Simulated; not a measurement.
# In3GaAs4: a closer look at a trial structure, part 2 of 3

Aim: for this structure of In3GaAs4, see whether it has a gap, which orbitals make up the states near it and how charge is shared, tighten the relaxation and test it by its phonons.

DFT PBE, scalar-relativistic, plane waves, PAW. Earlier steps stand in the parts before.

## Step 4: A stricter relaxation, on the response runs' mesh and smearing

File input.yaml:

```yaml
crystal:
  lattice:
    - [4.290359, 0.0, 0.0]
    - [0.0, 4.290359, 0.0]
    - [0.0, 0.0, 12.202217]
  atoms:
    - { symbol: In, position: [0.0, 0.0, 0.74133] }
    - { symbol: In, position: [0.0, 0.0, 0.25867] }
    - { symbol: In, position: [0.5, 0.5, 0.0] }
    - { symbol: Ga, position: [0.5, 0.5, 0.5] }
    - { symbol: As, position: [0.5, 0.0, 0.388686] }
    - { symbol: As, position: [0.0, 0.5, 0.129379] }
    - { symbol: As, position: [0.5, 0.0, 0.870621] }
    - { symbol: As, position: [0.0, 0.5, 0.611314] }
basis:
  ecutwfc: 420
kpoints:
  mp_grid: { grid: [10, 10, 4] }
hamiltonian:
  xc: pbe
scf:
  occupations: { method: fermi_dirac, width: 0.15 }
output:
  forces: true
  stress: true
  eigenvalues: true
relax:
  adjacent_minimum: "off"
  f_tol: 0.001
  max_steps: 60
  cell: { stress_tol: 0.01 }
```

The run is started by

```console
$ dft run input.yaml --threads 4 --pin off --max-ram 8192MiB --backend cpu --events-out ev --progress --plain --runs-dir out
```

The program printed:

```text
Warning: RAYON_NUM_THREADS=4 ignored (pool sized by the plan → 4); use --threads N
band count auto-derived: 70 (N_el = 112.0; filled up to band 56; 68 by the electrons, moments and atoms)
Engine: dft, aarch64-unknown-linux-gnu
Pseudopotentials: kind: paw
Pseudopotential: In, paw, valence charge 13, recommended cutoff 420 eV (normal), In.paw
Pseudopotential: Ga, paw, valence charge 13, recommended cutoff 420 eV (normal), Ga.paw
Pseudopotential: As, paw, valence charge 15, recommended cutoff 420 eV (normal), As.paw
Functional definition: PBE
  parameter kappa = 0.804
  parameter beta = 0.06672455060314922
  exchange = pbe_x(kappa = kappa, mu = beta*pi^2/3)
  correlation = pbe_c(beta = beta)
Crystal: 8 atoms, lattice volume = 224.608 Å³
Basis set: ecut = 420 eV, 4361 PW (Γ), exchange–correlation on 60×60×180 points (8 copies of the dense FFT grid, shifted against one another)
Bands: 70, of which v1, the nominal top of the filled ones, is band 56 counted from 1 (55 counted from 0)
Symmetry: 8 space group operations
Space group: P-4m2 (ITA 115), of the structure as read, at distance tolerance 6.1e-5 Å
k-points: 63 of 400 (time reversal used)
Non-local potential: In, projectors of the file, l = 0: 2, l = 1: 2, l = 2: 2, l = 3: 2
Non-local potential: Ga, projectors of the file, l = 0: 2, l = 1: 2, l = 2: 3, l = 3: 1
Non-local potential: As, projectors of the file, l = 0: 2, l = 1: 2, l = 2: 3, l = 3: 1
PAW form: soft (Blöchl's): semilocal exchange-correlation on the pseudo side does not see the compensation charge
PAW one-centre angular grid: In, 590 points (default); XC on 64 Gauss nodes
PAW one-centre angular grid: Ga, 590 points (default); XC on 64 Gauss nodes
PAW one-centre angular grid: As, 590 points (default); XC on 64 Gauss nodes
Initial density: superposition of atomic densities (neutral atoms: chi_scale 0, normalization atom), corrected by the library's trained network
Initial wavefunctions: pseudopotential atomic-orbital guess
Functional: x = pbe(κ = 0.804, μ = 0.2195149727645171), c = pbe(β = 0.06672455060314922)
SCF iter   1: F=—  HF=-40003.163062 eV  |F-HF|=—  |Δ(HF+E_count)|=         —  Δρ=2.32e-3  dr2=2.85e-2  ethr=1.77e-3  ⟨swp⟩=6.9  Hψ=16803  notcnv=0  defer=1
preconditioner: auto → Resta (q_TF=auto, 2.430 Å⁻¹)  ε∞=3.2  [insulator: Δε(μ)=0.573 eV  Ē_g=14.262 eV  σ=0.150 eV  W_gap=0.74  n_scr=56 (ndim 8)  ℏωp=21.0 eV  f_vac=0.116  D(μ)=0.18/eV (n_scr^D=0)  ε∞_Penn≈3.2]
SCF iter   2: F=—  HF=-40003.152005 eV  |F-HF|=—  |Δ(HF+E_count)|=   1.11e-2  Δρ=1.17e-3  dr2=4.90e-3  ethr=2.55e-5  ⟨swp⟩=2.1  Hψ=6928  notcnv=0  defer=1
SCF iter   3: F=—  HF=-40003.151363 eV  |F-HF|=—  |Δ(HF+E_count)|=   6.42e-4  Δρ=4.25e-4  dr2=8.47e-4  ethr=4.38e-6  ⟨swp⟩=2.0  Hψ=6582  notcnv=0  defer=1
SCF iter   4: F=—  HF=-40003.151447 eV  |F-HF|=—  |Δ(HF+E_count)|=   8.36e-5  Δρ=2.19e-4  dr2=1.64e-4  ethr=7.56e-7  ⟨swp⟩=2.0  Hψ=6568  notcnv=0  defer=1
SCF iter   5: F=—  HF=-40003.151541 eV  |F-HF|=—  |Δ(HF+E_count)|=   9.42e-5  Δρ=9.76e-5  dr2=3.53e-5  ethr=1.46e-7  ⟨swp⟩=2.0  Hψ=6583  notcnv=0  defer=1
SCF iter   6: F=—  HF=-40003.151652 eV  |F-HF|=—  |Δ(HF+E_count)|=   1.11e-4  Δρ=2.91e-5  dr2=1.95e-6  ethr=3.16e-8  ⟨swp⟩=2.0  Hψ=6639  notcnv=0  defer=1
SCF iter   7: F=—  HF=-40003.151654 eV  |F-HF|=—  |Δ(HF+E_count)|=   2.44e-6  Δρ=1.09e-5  dr2=5.10e-7  ethr=1.74e-9  ⟨swp⟩=2.0  Hψ=7898  notcnv=0  defer=1
SCF iter   8: F=-40003.151655 eV  HF=-40003.151655 eV  |F-HF|=1.37e-8  |Δ(HF+E_count)|=   6.06e-7  Δρ=3.02e-6  dr2=5.29e-8  ethr=8.93e-11  ⟨swp⟩=7.4  Hψ=19647  notcnv=0
SCF 1 converged in 8 iterations: F = -40003.151655 eV  dr2 = 5.29e-8
relax step   1: F+E_penalty+E_count = -40003.15165482 eV  Δ(F+E_penalty+E_count) = +0.000e0 eV  max|allowed force component| = 7.938e-3 eV/Å  Δτ_max = 0.0000 Å  P = +0.013 GPa  Ω = 224.608 Å³  (8 SCF iters, dr2 threshold 1.00e-7 eV, accepted)
Crystal: 8 atoms, lattice volume = 224.647 Å³
Initial density: handed on by an earlier stage of this run
Initial wavefunctions: those handed on with the density
iter 1 solved again at ethr=4.81e-8 eV; its pass at ethr=3.10e-3 eV (dr2=5.39e-5 eV) is discarded
SCF iter   1: F=—  HF=-40003.151606 eV  |F-HF|=—  |Δ(HF+E_count)|=         —  Δρ=2.16e-4  dr2=5.28e-5  ethr=4.81e-8  ⟨swp⟩=3.1  Hψ=18182  notcnv=0
preconditioner: auto → Resta (q_TF=auto, 2.429 Å⁻¹)  ε∞=3.2  [insulator: Δε(μ)=0.596 eV  Ē_g=14.248 eV  σ=0.150 eV  W_gap=0.76  n_scr=56 (ndim 8)  ℏωp=21.0 eV  f_vac=0.108  D(μ)=0.17/eV (n_scr^D=0)  ε∞_Penn≈3.2]
SCF iter   2: F=—  HF=-40003.151636 eV  |F-HF|=—  |Δ(HF+E_count)|=   3.06e-5  Δρ=1.05e-4  dr2=1.41e-5  ethr=4.71e-8  ⟨swp⟩=2.0  Hψ=5303  notcnv=0
SCF iter   3: F=—  HF=-40003.151631 eV  |F-HF|=—  |Δ(HF+E_count)|=   5.23e-6  Δρ=2.03e-5  dr2=9.98e-7  ethr=1.26e-8  ⟨swp⟩=3.0  Hψ=8025  notcnv=0
SCF iter   4: F=—  HF=-40003.151655 eV  |F-HF|=—  |Δ(HF+E_count)|=   2.37e-5  Δρ=5.87e-6  dr2=3.70e-7  ethr=8.92e-10  ⟨swp⟩=2.0  Hψ=7941  notcnv=0
SCF iter   5: F=—  HF=-40003.151655 eV  |F-HF|=—  |Δ(HF+E_count)|=   7.71e-8  Δρ=2.81e-6  dr2=2.10e-8  ethr=3.30e-10  ⟨swp⟩=2.0  Hψ=7847  notcnv=0
SCF iter   6: F=—  HF=-40003.151655 eV  |F-HF|=—  |Δ(HF+E_count)|=   2.28e-8  Δρ=8.84e-7  dr2=5.41e-9  ethr=3.52e-12  ⟨swp⟩=4.1  Hψ=15305  notcnv=0
SCF iter   7: F=-40003.151655 eV  HF=-40003.151655 eV  |F-HF|=3.93e-10  |Δ(HF+E_count)|=   1.14e-9  Δρ=3.11e-7  dr2=3.01e-10  ethr=3.52e-12  ⟨swp⟩=4.0  Hψ=14628  notcnv=0
SCF 2 converged in 7 iterations: F = -40003.151655 eV  dr2 = 3.01e-10
relax step   2: F+E_penalty+E_count = -40003.15165486 eV  Δ(F+E_penalty+E_count) = -3.660e-8 eV  max|allowed force component| = 1.179e-2 eV/Å  Δτ_max = 0.0043 Å  P = +0.008 GPa  Ω = 224.647 Å³  energy of the carried Pulay correction = -7.625e-6 eV  (7 SCF iters, dr2 threshold 3.94e-9 eV, accepted)
Crystal: 8 atoms, lattice volume = 224.660 Å³
iter 1 solved again at ethr=1.09e-8 eV; its pass at ethr=3.10e-3 eV (dr2=1.22e-5 eV) is discarded
SCF iter   1: F=—  HF=-40003.151621 eV  |F-HF|=—  |Δ(HF+E_count)|=         —  Δρ=1.05e-4  dr2=1.22e-5  ethr=1.09e-8  ⟨swp⟩=3.0  Hψ=16535  notcnv=0
preconditioner: auto → Resta (q_TF=auto, 2.429 Å⁻¹)  ε∞=3.2  [insulator: Δε(μ)=0.595 eV  Ē_g=14.248 eV  σ=0.150 eV  W_gap=0.76  n_scr=56 (ndim 8)  ℏωp=21.0 eV  f_vac=0.108  D(μ)=0.17/eV (n_scr^D=0)  ε∞_Penn≈3.2]
SCF iter   2: F=—  HF=-40003.151657 eV  |F-HF|=—  |Δ(HF+E_count)|=   3.58e-5  Δρ=5.08e-5  dr2=3.23e-6  ethr=1.09e-8  ⟨swp⟩=2.0  Hψ=5301  notcnv=0
SCF iter   3: F=—  HF=-40003.151681 eV  |F-HF|=—  |Δ(HF+E_count)|=   2.38e-5  Δρ=8.97e-6  dr2=1.74e-7  ethr=2.89e-9  ⟨swp⟩=2.3  Hψ=5925  notcnv=0
SCF iter   4: F=—  HF=-40003.151681 eV  |F-HF|=—  |Δ(HF+E_count)|=   4.02e-8  Δρ=2.96e-6  dr2=3.80e-8  ethr=1.55e-10  ⟨swp⟩=2.1  Hψ=7927  notcnv=0
SCF iter   5: F=-40003.151681 eV  HF=-40003.151681 eV  |F-HF|=3.37e-9  |Δ(HF+E_count)|=   1.44e-8  Δρ=1.23e-6  dr2=3.95e-9  ethr=7.75e-12  ⟨swp⟩=4.0  Hψ=15002  notcnv=0
SCF 3 converged in 5 iterations: F = -40003.151681 eV  dr2 = 3.95e-9
relax step   3: F+E_penalty+E_count = -40003.15168054 eV  Δ(F+E_penalty+E_count) = -2.568e-5 eV  max|allowed force component| = 6.222e-4 eV/Å  Δτ_max = 0.0022 Å  P = +0.003 GPa  Ω = 224.660 Å³  energy of the carried Pulay correction = -1.017e-5 eV  (5 SCF iters, dr2 threshold 8.69e-9 eV, accepted)
Initial wavefunctions: pseudopotential atomic-orbital guess (no wavefunctions were taken with the density)
iter 1 solved again at ethr=5.15e-7 eV; its pass at ethr=3.10e-3 eV (dr2=5.77e-4 eV) is discarded
SCF iter   1: F=—  HF=-40003.151626 eV  |F-HF|=—  |Δ(HF+E_count)|=         —  Δρ=2.12e-6  dr2=6.17e-9  ethr=5.15e-7  ⟨swp⟩=2.0  Hψ=25499  notcnv=0
eigensolver tolerance schedule: the retry pair's looser diagonalisation over-reported the residual by 93465.74 of it (diagonalisation noise at an unbounded share of the residual, at the tolerance the schedule requests for it); recorded, not acted on — ethr = c·dr2/N_el stays at c = 1.0e-1
SCF iter   2: F=—  HF=-40003.151692 eV  |F-HF|=—  |Δ(HF+E_count)|=   6.56e-5  Δρ=1.28e-6  dr2=2.70e-9  ethr=5.51e-12  ⟨swp⟩=3.4  Hψ=11492  notcnv=0
SCF iter   3: F=—  HF=-40003.151692 eV  |F-HF|=—  |Δ(HF+E_count)|=  1.53e-10  Δρ=7.54e-7  dr2=1.19e-9  ethr=2.41e-12  ⟨swp⟩=2.0  Hψ=5821  notcnv=0
SCF iter   4: F=—  HF=-40003.151692 eV  |F-HF|=—  |Δ(HF+E_count)|=   1.58e-9  Δρ=3.52e-7  dr2=2.13e-10  ethr=1.06e-12  ⟨swp⟩=2.0  Hψ=6413  notcnv=0
SCF iter   5: F=—  HF=-40003.151692 eV  |F-HF|=—  |Δ(HF+E_count)|=  7.28e-11  Δρ=2.59e-7  dr2=7.04e-11  ethr=1.00e-12  ⟨swp⟩=2.0  Hψ=5346  notcnv=0
SCF iter   6: F=—  HF=-40003.151692 eV  |F-HF|=—  |Δ(HF+E_count)|=  1.46e-11  Δρ=1.11e-7  dr2=1.88e-11  ethr=1.00e-12  ⟨swp⟩=1.0  Hψ=4410  notcnv=0
SCF iter   7: F=—  HF=-40003.151692 eV  |F-HF|=—  |Δ(HF+E_count)|=  7.28e-12  Δρ=6.65e-8  dr2=5.11e-12  ethr=1.00e-12  ⟨swp⟩=1.0  Hψ=4410  notcnv=0
SCF iter   8: F=-40003.151692 eV  HF=-40003.151692 eV  |F-HF|=1.46e-11  |Δ(HF+E_count)|=  7.28e-12  Δρ=2.00e-8  dr2=3.82e-13  ethr=1.00e-12  ⟨swp⟩=5.0  Hψ=15507  notcnv=0
SCF 4 converged in 8 iterations: F = -40003.151692 eV  dr2 = 3.82e-13
relax step   4: F+E_penalty+E_count = -40003.15169161 eV  Δ(F+E_penalty+E_count) = -1.107e-5 eV  max|allowed force component| = 6.184e-4 eV/Å  Δτ_max = 0.0000 Å  P = +0.003 GPa  Ω = 224.660 Å³  stress off target by 3.53e-3 GPa  SCF on the basis re-selected at this cell (its energy is not comparable with the rows above)  (8 SCF iters)
basis re-selected at this cell: Δ(F+E_penalty+E_count) = -1.107e-5 eV, ΔP = +0.000 GPa vs the last step (what re-selecting the basis moved, of the pressure what is left beyond the Pulay correction that the steps carried, after the strain that the cell walked since its last selection, with what the two solves' SCF thresholds leave and, on support functions, any second-order correction that the steps lacked; it is no measure of the basis error at this ecutwfc). This SCF's stress stands 3.53e-3 GPa from its target on what of the cell is left free (relax.cell.stress_tol is 1.00e-2 GPa) and its largest allowed force component is 6.18e-4 eV/Å (relax.f_tol is 1.00e-3 eV/Å): within both
SCF converged after 8 iterations
Free energy (F): -40003.151692 eV
Harris-Foulkes:  -40003.151692 eV  (|F-HF|=1.46e-11)
Internal energy: -40003.132846 eV  (E = F + TS)
E sigma→0 (E₀):  -40003.142269 eV
Entropy (-TS):   -0.018846 eV (-2.356 meV/atom)
Fermi energy:    7.462878 eV
--- Per-component energies (eV) ---
  E_band       = -1326.723962
  E_kinetic    = 1253.925889
  E_local      = -14192.817597  (includes V_loc(G=0)·N_el)
  E_nonlocal   = -1155.890324
  E_hartree    = 6917.096345
  E_xc         = -1029.283809
  E_vxc        = -669.523913  (∫ρ·V_xc dr)
  E_paw        = -21796.385704  (= ΣΔE_a)
  E_vpaw       = -396.610728  (= ΣTr[D̂ρ^β])
  E_aug_tail   = 0.000006  (compensation charges beyond the density's cutoff)
  E_ewald      = -9999.777653
  E_smearing   = -0.018846  (= −TS)
  E_closure    = -0.000000  (closes the sum)
  Σ components = -40003.151692   (vs F -40003.151692, Δ=0.00e0)
--- Forces (eV/Å), atoms counted from 1 ---
  atom   1  In    -0.00000000    -0.00000000    -0.00054573
  atom   2  In    -0.00000000    -0.00000000     0.00054573
  atom   3  In    -0.00000000    -0.00000000     0.00000000
  atom   4  Ga    -0.00000000    -0.00000000    -0.00000000
  atom   5  As     0.00000000     0.00000000    -0.00061845
  atom   6  As     0.00000000     0.00000000    -0.00003985
  atom   7  As     0.00000000     0.00000000     0.00003985
  atom   8  As     0.00000000     0.00000000     0.00061845
  max |Σ_I F_I| component: 1.62e-16 eV/Å
--- Stress (GPa, compression-positive) ---
        0.003527       0.000000       0.000000
        0.000000       0.003527       0.000000
        0.000000       0.000000       0.003027
  P = ⅓ Tr σ = 0.0034 GPa (0.034 kbar)
--- Band table (eV; the first three rows and the last of 63) ---
  k-point 0: bands = ["-27.8943", "-27.8941", "-27.8933", "-27.8933", "-27.8848", "-27.8848", "-27.8844", "-27.8839", "-27.8800", "-27.8799", "-27.7979", "-27.7979", "-27.7975", "-27.7975", "-27.7934", "-27.7932", "-27.7927", "-27.7927", "-27.7867", "-27.7865", "-7.6464", "-7.6027", "-7.6027", "-7.5796", "-7.5415", "-7.2944", "-7.2439", "-7.1913", "-7.1505", "-7.1505", "-7.1213", "-7.1213", "-7.1019", "-7.1019", "-7.0787", "-7.0609", "-7.0608", "-7.0577", "-7.0465", "-7.0443", "-4.5872", "-3.8607", "-3.7321", "-2.6933", "1.2994", "3.3088", "3.3614", "4.8285", "4.8285", "5.6791", "5.6791", "5.9201", "5.9201", "6.6517", "7.0451", "7.1379", "7.1379", "8.7103", "8.7906", "9.3858", "9.5296", "9.7949", "9.9909", "10.9681", "10.9681", "10.9907", "13.1477", "13.1477", "13.3583", "13.3583"]
  k-point 1: bands = ["-27.8943", "-27.8941", "-27.8933", "-27.8933", "-27.8848", "-27.8848", "-27.8844", "-27.8839", "-27.8800", "-27.8799", "-27.7980", "-27.7980", "-27.7975", "-27.7975", "-27.7934", "-27.7932", "-27.7927", "-27.7927", "-27.7867", "-27.7865", "-7.6464", "-7.6027", "-7.6027", "-7.5796", "-7.5415", "-7.2959", "-7.2401", "-7.1937", "-7.1507", "-7.1507", "-7.1208", "-7.1208", "-7.1022", "-7.1022", "-7.0786", "-7.0614", "-7.0609", "-7.0572", "-7.0465", "-7.0443", "-4.5476", "-4.0953", "-3.4414", "-2.8055", "1.4704", "2.5794", "4.1579", "4.8628", "4.8628", "5.4589", "5.4589", "5.9126", "6.2185", "6.2185", "6.9983", "6.9983", "7.7631", "8.6561", "8.8589", "9.2664", "9.4530", "9.8282", "9.9576", "10.7970", "11.1696", "11.1696", "12.4271", "12.4271", "13.9165", "14.1257"]
  k-point 2: bands = ["-27.8943", "-27.8941", "-27.8933", "-27.8933", "-27.8848", "-27.8848", "-27.8844", "-27.8839", "-27.8800", "-27.8798", "-27.7980", "-27.7980", "-27.7975", "-27.7975", "-27.7934", "-27.7932", "-27.7927", "-27.7927", "-27.7867", "-27.7865", "-7.6464", "-7.6027", "-7.6027", "-7.5796", "-7.5415", "-7.2973", "-7.2361", "-7.1965", "-7.1509", "-7.1509", "-7.1203", "-7.1203", "-7.1025", "-7.1025", "-7.0785", "-7.0617", "-7.0609", "-7.0568", "-7.0465", "-7.0443", "-4.4845", "-4.2431", "-3.1140", "-3.0643", "1.8859", "1.9778", "4.9088", "4.9088", "5.0020", "5.0446", "5.3204", "5.3204", "6.5568", "6.5568", "6.7263", "6.7263", "8.3965", "8.5540", "8.9644", "8.9665", "9.3049", "9.7330", "10.2781", "10.4462", "11.6248", "11.6248", "11.7826", "11.7826", "14.5902", "14.6802"]
  k-point 62: bands = ["-27.8941", "-27.8935", "-27.8935", "-27.8930", "-27.8853", "-27.8845", "-27.8844", "-27.8844", "-27.8795", "-27.8795", "-27.7983", "-27.7979", "-27.7978", "-27.7975", "-27.7927", "-27.7927", "-27.7922", "-27.7922", "-27.7868", "-27.7868", "-7.6430", "-7.6430", "-7.5761", "-7.5690", "-7.5530", "-7.3097", "-7.3097", "-7.1921", "-7.1921", "-7.1114", "-7.1114", "-7.1029", "-7.0977", "-7.0869", "-7.0841", "-7.0828", "-7.0747", "-7.0440", "-7.0395", "-7.0346", "-2.7645", "-2.7645", "-2.5729", "-2.5729", "0.6545", "1.5912", "1.6267", "1.6581", "4.4976", "4.5165", "4.5920", "4.5920", "4.6170", "4.6816", "4.6816", "4.7084", "9.5932", "9.5932", "9.6803", "9.6803", "9.7541", "9.8250", "9.9606", "10.0240", "14.2025", "14.2025", "14.3958", "14.3958", "14.4957", "14.5547"]
--- Relaxed structure (3 steps of the walk, 3 accepted, 1 SCFs on fresh bases) ---
  F+E_penalty+E_count = -40003.15169161 eV   max|allowed force component| = 6.184e-4 eV/Å   (the final SCF, on the basis selected at the relaxed cell)
  cell:  # Å, volume = 224.6599 Å³
    - [4.291314550583252, 8.49582320256671e-36, 2.157939093451944e-33]
    - [8.49582320256671e-36, 4.291314550583252, 0.0]
    - [6.1373980804599106e-33, 0.0, 12.19957867615593]
  atoms:
    - { symbol: In, position: [-1.8411797328675218e-34, 5.147557589468029e-85, 0.741503555954129] }
    - { symbol: In, position: [-4.559111719481435e-36, 0.0, 0.25849644404587097] }
    - { symbol: In, position: [0.5, 0.5, -4.442644203448868e-21] }
    - { symbol: Ga, position: [0.5, 0.5, 0.5] }
    - { symbol: As, position: [0.5, 1.1001620780950303e-69, 0.3885506233742746] }
    - { symbol: As, position: [1.581661065758577e-34, 0.5, 0.12928201209199258] }
    - { symbol: As, position: [0.5, 2.465395378065993e-69, 0.8707179879080075] }
    - { symbol: As, position: [-1.0170326143458579e-35, 0.5, 0.6114493766257255] }
```

It took 1.9 min on 4 threads of Arm Neoverse V2, shared host; peak memory 1.1 GiB.

Step by step:

```csv
step,E - E(step 1) (eV/cell),largest force component (eV/Å),pressure (GPa),volume (Å³)
1,0.0000,0.0079,0.01,224.61
2,0.0000,0.0118,0.01,224.65
3,0.0000,0.0006,0.00,224.66
4,0.0000,0.0006,0.00,224.66
```

Step 1 is the start. Step 4 repeats the geometry before it on a plane-wave basis chosen anew for that cell, so its energy need not be comparable with the rows above.

|  | before | after | change |
| --- | --- | --- | --- |
| a (Å) | 4.290 | 4.291 | 0.0 % |
| b (Å) | 4.290 | 4.291 | 0.0 % |
| c (Å) | 12.202 | 12.200 | 0.0 % |
| volume (Å³/atom) | 28.08 | 28.08 | 0.0 % |
| shortest distance (Å) | 2.539 | 2.540 | 0.0 % |
| space group (0.01 Å) | P-4m2 | P-4m2 | same |

The run keeps the 8 symmetry operations of the start, so it could not have lowered the symmetry.

## Step 5: Changing settings: ecutrho_ratio 8, mp_grid.grid [15, 15, 6]

File input.yaml:

```yaml
crystal:
  lattice:
    - [4.2913145506, 0.0, 0.0]
    - [0.0, 4.2913145506, 0.0]
    - [0.0, 0.0, 12.1995786762]
  atoms:
    - { symbol: In, position: [0.0, 0.0, 0.741503556] }
    - { symbol: In, position: [0.0, 0.0, 0.258496444] }
    - { symbol: In, position: [0.5, 0.5, 0.0] }
    - { symbol: Ga, position: [0.5, 0.5, 0.5] }
    - { symbol: As, position: [0.5, 0.0, 0.3885506234] }
    - { symbol: As, position: [0.0, 0.5, 0.1292820121] }
    - { symbol: As, position: [0.5, 0.0, 0.8707179879] }
    - { symbol: As, position: [0.0, 0.5, 0.6114493766] }
basis:
  ecutwfc: 420
  ecutrho_ratio: 8
kpoints:
  mp_grid: { grid: [15, 15, 6] }
hamiltonian:
  xc: pbe
scf:
  occupations: { method: fermi_dirac, width: 0.15 }
output:
  forces: true
  eigenvalues: true
  stress: true
```

The run is started by

```console
$ dft run input.yaml --threads 4 --pin off --max-ram 8192MiB --backend cpu --events-out ev --progress --plain --runs-dir out
```

The program printed, cut to the lines that bear on the results:

```text
Warning: RAYON_NUM_THREADS=4 ignored (pool sized by the plan → 4); use --threads N
band count auto-derived: 70 (N_el = 112.0; filled up to band 56; 68 by the electrons, moments and atoms)
[...]
Pseudopotentials: kind: paw
Pseudopotential: In, paw, valence charge 13, recommended cutoff 420 eV (normal), In.paw
Pseudopotential: Ga, paw, valence charge 13, recommended cutoff 420 eV (normal), Ga.paw
[...]
  atom   5  As    -0.00000000     0.00000000    -0.00033913
  atom   6  As    -0.00000000     0.00000000    -0.00019343
  atom   7  As    -0.00000000     0.00000000     0.00019343
  atom   8  As    -0.00000000     0.00000000     0.00033913
[...]
--- Stress (GPa, compression-positive) ---
        0.000852       0.000000      -0.000000
        0.000000       0.000852       0.000000
       -0.000000       0.000000       0.010228
  P = ⅓ Tr σ = 0.0040 GPa (0.040 kbar)
--- Band table (eV; the first three rows and the last of 144) ---
[...]
```

It took 67 s on 4 threads of Arm Neoverse V2, shared host; peak memory 1.9 GiB.

```
    run     ending  energy change  pressure (GPa)  gap (eV)  force (eV/Å)  cycles     time
 step 4  converged              0             0.0      0.00          0.00      28  1.9 min
variant  converged  -0.1 meV/atom             0.0      0.00          0.00      10     67 s
```

Changing the numerical grids and k-point mesh hardly moves the energy: -0.1 meV/atom.

[end of part 2 of 3]
